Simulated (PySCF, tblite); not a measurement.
# CH11BrSSi4: geometry, infrared bands and NMR shifts

What infrared bands and NMR shifts should CH11BrSSi4 (`CS[SiH2][Si@H](Br)[SiH2][SiH3]`) show?

The runs use tblite 0.8.0 and PySCF 2.14.0, with density-fitted response routines of our own; the level of theory stands in each step. All values are computed, except where a source is named. Atoms count from 0, in the outputs and in this text.

## Step 1: Starting geometry

18 atoms, charge 0, multiplicity 1; geometry from: force field or distance geometry start.

Bonds of the start (Å): C0–S1 1.83, S1–Si2 2.12, Si2–Si3 2.23, Si3–Br4 2.24, Si3–Si5 2.23, Si5–Si6 2.22, C0–H7 1.11, C0–H8 1.10, C0–H9 1.12, Si2–H10 1.46, Si2–H11 1.46, Si3–H12 1.46, Si5–H13 1.48, Si5–H14 1.48, Si6–H15 1.48, Si6–H16 1.47, Si6–H17 1.46.

## Step 2: Optimising the geometry with GFN2-xTB

The job: settings as JSON, then the geometry in Å.

```
{"job": {"kind": "relax", "xc": "GFN2-xTB", "basis": "xTB"}, "charge": 0, "multiplicity": 1}
C      3.622100    -0.259200     0.462800
S      2.031700     0.634500     0.370800
Si     1.093800     0.420100    -1.519100
Si    -0.745100    -0.827500    -1.280900
Br    -2.448800    -0.032000    -2.507300
Si    -1.278100    -0.752300     0.885700
Si    -3.413100    -0.250200     1.206900
H      4.060800    -0.160200     1.474300
H      4.356200     0.143800    -0.257800
H      3.476900    -1.348000     0.267800
H      1.968900    -0.167400    -2.529500
H      0.673600     1.754900    -1.952200
H     -0.396400    -2.207500    -1.607600
H     -1.011100    -2.048500     1.547000
H     -0.445700     0.242300     1.591300
H     -4.209900    -1.496400     1.104800
H     -3.792600     0.741700     0.197600
H     -3.552200     0.353600     2.533900
```

Command:

```
OMP_NUM_THREADS=1 python probes_run.py task.json out
```

This one command runs all jobs of the session in turn.

Standard output:

```text
step      E/eV     max force
  0    -598.80525    1.810
  1    -598.94514    0.956
  2    -599.03801    0.598
  3    -599.09495    0.589
  4    -599.20157    0.778
  5    -599.26681    0.879
  6    -599.32177    0.622
  7    -599.36610    0.427
  8    -599.40060    0.386
  9    -599.42932    0.480
 10    -599.44602    0.329
 11    -599.45340    0.209
 12    -599.46071    0.270
 13    -599.47104    0.308
 14    -599.48292    0.317
 15    -599.49284    0.203
 16    -599.49975    0.185
 17    -599.50532    0.189
 18    -599.51075    0.184
 19    -599.51653    0.229
 20    -599.52237    0.254
 21    -599.52837    0.205
 22    -599.53461    0.202
 23    -599.54084    0.273
 24    -599.54668    0.262
 25    -599.55148    0.195
 26    -599.55477    0.167
 27    -599.55702    0.121
 28    -599.55903    0.153
 29    -599.56114    0.144
 30    -599.56337    0.162
 31    -599.56541    0.154
 32    -599.56697    0.092
 33    -599.56821    0.093
 34    -599.56967    0.124
 35    -599.57174    0.173
 36    -599.57402    0.166
 37    -599.57569    0.097
 38    -599.57658    0.062
 39    -599.57712    0.062
 40    -599.57769    0.082
 41    -599.57832    0.076
 42    -599.57886    0.061
 43    -599.57933    0.070
 44    -599.57985    0.071
 45    -599.58055    0.069
 46    -599.58133    0.072
 47    -599.58194    0.062
 48    -599.58232    0.055
 49    -599.58268    0.053
 50    -599.58325    0.092
 51    -599.58411    0.111
 52    -599.58502    0.087
 53    -599.58562    0.053
 54    -599.58590    0.035
 55    -599.58609    0.042
 56    -599.58629    0.046
 57    -599.58648    0.029
 58    -599.58664    0.032
 59    -599.58682    0.036
 60    -599.58710    0.064
 61    -599.58756    0.090
 62    -599.58812    0.090
 63    -599.58862    0.058
 64    -599.58897    0.046
 65    -599.58933    0.064
 66    -599.58993    0.080
 67    -599.59093    0.084
 68    -599.59223    0.089
 69    -599.59344    0.072
 70    -599.59432    0.061
 71    -599.59471    0.109
 72    -599.59550    0.066
 73    -599.59650    0.065
 74    -599.59935    0.083
 75    -599.60078    0.119
 76    -599.60188    0.110
 77    -599.60311    0.066
 78    -599.60435    0.071
 79    -599.60511    0.075
 80    -599.60640    0.105
 81    -599.60741    0.102
 82    -599.60849    0.068
 83    -599.60941    0.057
 84    -599.61014    0.058
 85    -599.61080    0.064
 86    -599.61166    0.071
 87    -599.61284    0.076
 88    -599.61395    0.075
 89    -599.61467    0.091
 90    -599.61531    0.067
 91    -599.61589    0.053
 92    -599.61680    0.044
 93    -599.61724    0.051
 94    -599.61786    0.056
 95    -599.61837    0.059
 96    -599.61912    0.061
 97    -599.61992    0.069
 98    -599.62061    0.077
 99    -599.62103    0.056
100    -599.62138    0.037
101    -599.62181    0.041
102    -599.62226    0.052
103    -599.62274    0.053
104    -599.62324    0.064
105    -599.62386    0.062
106    -599.62483    0.061
107    -599.62605    0.093
108    -599.62717    0.092
109    -599.62781    0.069
110    -599.62832    0.040
111    -599.62847    0.031
112    -599.62860    0.030
113    -599.62876    0.031
114    -599.62899    0.033
115    -599.62924    0.032
116    -599.62941    0.019
117    -599.62948    0.019
118    -599.62952    0.018
119    -599.62957    0.016
120    -599.62965    0.019
121    -599.62975    0.017
122    -599.62985    0.015
123    -599.62991    0.014
124    -599.62995    0.017
125    -599.62999    0.015
126    -599.63002    0.018
127    -599.63006    0.020
128    -599.63010    0.017
129    -599.63016    0.019
130    -599.63023    0.020
131    -599.63030    0.016
132    -599.63036    0.015
133    -599.63042    0.018
134    -599.63049    0.019
135    -599.63055    0.013
136    -599.63059    0.010
137    -599.63062    0.009
```

Step by step: (not every step is listed)

```csv
step,energy from step 0 (eV),largest force (eV/Å)
0,0.0000,1.8096
1,-0.1399,0.9559
2,-0.2328,0.5978
3,-0.2897,0.5894
4,-0.3963,0.7778
5,-0.4616,0.8792
6,-0.5165,0.6215
7,-0.5608,0.4266
8,-0.5954,0.3862
20,-0.7171,0.2538
32,-0.7617,0.0921
44,-0.7746,0.0706
56,-0.7810,0.0462
68,-0.7870,0.0887
80,-0.8012,0.1046
92,-0.8116,0.0436
104,-0.8180,0.0645
116,-0.8242,0.0193
128,-0.8248,0.0171
132,-0.8251,0.0150
133,-0.8252,0.0183
134,-0.8252,0.0188
135,-0.8253,0.0129
136,-0.8253,0.0103
137,-0.8254,0.0094
```

Distances of close pairs at the start and the end, largest changes first:

```
   bond  before (Å)  after (Å)  change (Å)
Si3–Si5       2.232      2.347      +0.115
Si5–Si6       2.217      2.323      +0.106
Si2–Si3       2.235      2.323      +0.089
 S1–Si2       2.121      2.153      +0.032
Si3–Br4       2.245      2.276      +0.031
  C0–H9       1.116      1.087      -0.029
  C0–H7       1.107      1.085      -0.022
Si6–H15       1.483      1.462      -0.020
```

The final coordinates are the input of the step that follows.

## Step 3: Infrared spectrum with GFN2-xTB

The job: settings as JSON, then the geometry in Å.

```
{"job": {"kind": "ir", "xc": "GFN2-xTB", "basis": "xTB"}, "charge": 0, "multiplicity": 1}
C      3.411167    -0.471150     0.171316
S      2.567567     1.139282     0.134126
Si     1.219367     0.815369    -1.512674
Si    -0.264507    -0.861448    -0.892297
Br    -1.823859    -0.835692    -2.550177
Si    -1.352443    -0.783855     1.186034
Si    -3.605718    -0.219764     1.164511
H      4.240101    -0.373978     0.864372
H      3.787116    -0.713055    -0.818353
H      2.727533    -1.240575     0.520201
H      2.068624     0.561265    -2.680580
H      0.606468     2.129574    -1.652314
H      0.336969    -2.172203    -1.197544
H     -1.090343    -2.095954     1.804040
H     -0.518967     0.145090     1.965248
H     -4.420648    -1.383555     0.818753
H     -3.859762     0.837484     0.185990
H     -4.037423     0.264722     2.477691
```

Standard output:

```text
mode    cm-1     km/mol
  1      -6.7      0.33
  2      12.1      0.93
  3      26.6      0.14
  4      42.0      4.08
  5      50.8      2.16
  6      58.8      7.29
  7      91.7      7.52
  8     107.8      2.22
  9     127.6      2.71
 10     140.9      8.95
 11     191.1      2.38
 12     296.5      4.43
 13     318.8     16.45
 14     358.2     21.01
 15     395.5     21.57
 16     437.9      7.31
 17     446.5     32.02
 18     455.3     12.48
 19     485.5     30.02
 20     519.4     13.55
 21     539.5    473.64
 22     562.9    339.77
 23     588.1     74.64
 24     632.3    232.50
 25     657.0    574.39
 26     695.4     29.84
 27     729.9     21.12
 28     760.1    186.08
 29     776.4    479.29
 30     793.6    142.79
 31     807.6    112.54
 32     826.5    186.59
 33     947.0      0.21
 34     959.7      1.66
 35    1326.8      1.15
 36    1455.6      7.27
 37    1465.5      7.63
 38    2131.0     91.02
 39    2150.5    280.54
 40    2175.3    199.96
 41    2213.6    232.49
 42    2243.2    326.78
 43    2262.8    175.18
 44    2268.8    302.81
 45    2308.4    175.44
 46    3013.6     16.06
 47    3025.9      7.76
 48    3058.8      1.55
```

The strongest bands and the atoms that carry them (share of the mass-weighted mode):

```
cm⁻¹  km/mol                         atoms
 540   473.6            H12 58 %, H14 20 %
 563   339.8            H13 64 %, H14 10 %
 632   232.5  H14 51 %, H13 16 %, H12 13 %
 657   574.4  H11 31 %, H12 30 %, H10 27 %
 776   479.3  H15 25 %, H16 22 %, H17 20 %
2150   280.5                      H13 89 %
2243   326.8                      H17 97 %
2269   302.8                      H15 87 %
```

## Step 4: NMR shieldings: PBE0/pcSseg-1

The job, as its differences from that of step 3:

```diff
@@ -1,2 +1,2 @@
-{"job": {"kind": "ir", "xc": "GFN2-xTB", "basis": "xTB"}, "charge": 0, "multiplicity": 1}
+{"job": {"kind": "nmr", "xc": "PBE0", "basis": "pcSseg-1"}, "charge": 0, "multiplicity": 1}
 C      3.411167    -0.471150     0.171316
```

Method: GIAO PBE0/pcSseg-1 NMR shielding, non-relativistic, gas phase.

Standard output:

```text
coarse grid: 71672 points
cycle   1  E = -4173.7472401149  dE = -1.069e+00  |g| = 7.258e-01  |ddm| = 3.928e+00
cycle   2  E = -4173.7482309245  dE = -9.908e-04  |g| = 4.180e-01  |ddm| = 9.256e-01
cycle   3  E = -4173.7759503827  dE = -2.772e-02  |g| = 1.551e-01  |ddm| = 7.199e-01
cycle   4  E = -4173.7834818233  dE = -7.531e-03  |g| = 3.229e-02  |ddm| = 2.545e-01
cycle   5  E = -4173.7836563723  dE = -1.745e-04  |g| = 5.171e-03  |ddm| = 3.847e-02
cycle   6  E = -4173.7836620096  dE = -5.637e-06  |g| = 1.406e-03  |ddm| = 1.021e-02
final grid: 142824 points
cycle   7  E = -4173.7836849871  dE =  1.011e-07  |g| = 1.731e-03  |ddm| = 5.638e-03
cycle   8  E = -4173.7836846295  dE =  3.576e-07  |g| = 2.211e-03  |ddm| = 6.325e-03
cycle   9  E = -4173.7836857903  dE = -1.161e-06  |g| = 1.086e-04  |ddm| = 3.276e-03
cycle  10  E = -4173.7836857935  dE = -3.263e-09  |g| = 2.359e-05  |ddm| = 1.951e-04
cycle  11  E = -4173.7836857937  dE = -1.892e-10  |g| = 2.992e-06  |ddm| = 3.990e-05
converged SCF energy = -4173.7836857937

GIAO shielding tensors (ppm)
atom      isotropic    diamagn.    paramagn.     s11        s22        s33       span
  0 C      171.108     252.272     -81.164    161.039    163.569    188.717     27.678
  1 S      712.278    1059.154    -346.877    615.633    650.424    870.776    255.143
  2 Si     395.817     880.026    -484.209    357.756    384.319    445.377     87.621
  3 Si     379.810     879.111    -499.300    312.334    380.952    446.145    133.811
  4 Br    2896.636    3125.192    -228.556   2764.475   2877.780   3047.654    283.179
  5 Si     473.484     881.795    -408.312    435.541    483.113    501.796     66.255
  6 Si     465.088     879.550    -414.462    459.865    465.223    470.175     10.310
  7 H       29.588      28.646       0.942     23.734     26.419     38.611     14.878
  8 H       29.863      29.351       0.513     25.038     27.427     37.125     12.087
  9 H       29.924      32.366      -2.442     23.524     30.018     36.230     12.706
 10 H       26.661      29.354      -2.693     21.613     26.104     32.264     10.651
 11 H       27.001      29.744      -2.742     23.029     26.312     31.663      8.635
 12 H       25.767      29.724      -3.957     21.285     25.117     30.900      9.615
 13 H       28.037      29.873      -1.837     23.982     25.927     34.200     10.218
 14 H       27.861      30.462      -2.601     22.728     27.552     33.304     10.576
 15 H       28.076      28.319      -0.243     24.334     26.191     33.702      9.368
 16 H       27.996      29.049      -1.053     23.748     27.868     32.373      8.625
 17 H       28.048      28.154      -0.106     24.216     25.399     34.530     10.315
```

Run time: 1.8 min. Hardware: 1 thread of Arm Neoverse N1, shared host; peak memory 1.1 GiB.

The references, computed at this level on geometries of the same kind, shield at (ppm): ¹H TMS 31.72, ¹³C TMS 186.9, ²⁹Si TMS 349.2, ³³S CS2 504, ⁷⁹Br HBr 2622. Their shielding less the atom's gives the shift. The references are single molecules in the gas phase. Atoms listed in one row are averaged.

```csv
atoms,environment,σ (ppm),δ (ppm),δ scaled to CDCl3
C0,methyl carbon bonded to S,171.1,15.8,9.1
H12,"hydrogen on a silicon bonded to Br, 2 Si",25.77,5.95,–
H10,"hydrogen on a silicon bonded to S, Si",26.66,5.06,–
H11,"hydrogen on a silicon bonded to S, Si",27.00,4.72,–
H14,hydrogen on a silicon bonded to 2 Si,27.86,3.86,–
H13,hydrogen on a silicon bonded to 2 Si,28.04,3.68,–
"H15, H16, H17",hydrogen on a silicon bonded to Si,28.04,3.68,–
"H7, H8, H9",hydrogen on a methyl carbon bonded to S,29.79,1.93,1.92
S1,"sulfur bonded to C, Si",712,-209,–
Si3,"silicon bonded to Br, 2 Si, H",379.8,-30.7,–
Si2,"silicon bonded to S, Si, 2 H",395.8,-46.7,–
Si6,"silicon bonded to Si, 3 H",465.1,-115.9,–
Si5,"silicon bonded to 2 Si, 2 H",473.5,-124.3,–
Br4,bromine bonded to Si,2897,-275,–
```

The scaled column applies a straight-line fit of computed shieldings to shifts measured in CDCl3, with any fitted terms for Cl, Br or S neighbours (root-mean-square error 0.16 ppm for H, 1.9 ppm for C).

The run also stored atomic charges by several schemes (e):

| atoms | Mulliken | IAO | Hirshfeld | ESP fit |
| --- | --- | --- | --- | --- |
| C0 | -0.41 | -0.50 | -0.12 | -0.45 |
| S1 | -0.29 | -0.18 | -0.10 | -0.23 |
| Si2 | 0.33 | 0.41 | 0.22 | 0.20 |
| Si3 | 0.21 | 0.27 | 0.17 | 0.05 |
| Br4 | -0.38 | -0.29 | -0.14 | -0.18 |
| Si5 | 0.00 | 0.15 | 0.15 | 0.22 |
| Si6 | 0.23 | 0.32 | 0.23 | 0.19 |

Mayer bond orders: C0–S1 1.00, S1–Si2 0.94, Si2–Si3 0.83, Si3–Br4 0.86, Si3–Si5 0.83, Si5–Si6 0.89.

## Step 5: Results

| quantity | value |
| --- | --- |
| strongest single infrared mode (GFN2-xTB) | 657 cm⁻¹, 574 km/mol |
| zero-point energy (GFN2-xTB) | 65.7 kcal/mol |
| ¹³C shifts against TMS (PBE0/pcSseg-1) | 15.8 ppm |
| ¹H shifts against TMS (PBE0/pcSseg-1, means over atoms taken as alike) | 5.95, 5.06, 4.72, 3.86, 3.68, 3.68, 1.93 ppm |
| ³³S shifts against CS2 (PBE0/pcSseg-1) | -209 ppm |
| ²⁹Si shifts against TMS (PBE0/pcSseg-1) | -30.7, -46.7, -115.9, -124.3 ppm |
| ⁷⁹Br shifts against HBr (PBE0/pcSseg-1) | -275 ppm |

Relaxing lowered the energy by 0.825 eV in 137 steps; the close pair that moved most is Si3–Si5, from 2.232 to 2.347 Å. The lowest mode is slightly imaginary (7i cm⁻¹), a soft motion within the noise of the Hessian, so the minimum is not strictly shown. The strongest single mode, at 657 cm⁻¹, has its largest shares on H11, H12 and H10 (the list is cut at 3 atoms). Unscaled tight-binding wavenumbers are off by several per cent, some by more. Its intensities can rank the bands wrongly. At PBE0/pcSseg-1: Shielding is most anisotropic at Br4 (span 283 ppm, paramagnetic term -229 ppm). Spin-orbit coupling is left out, which matters for shieldings and couplings at and beside the heavy atoms.
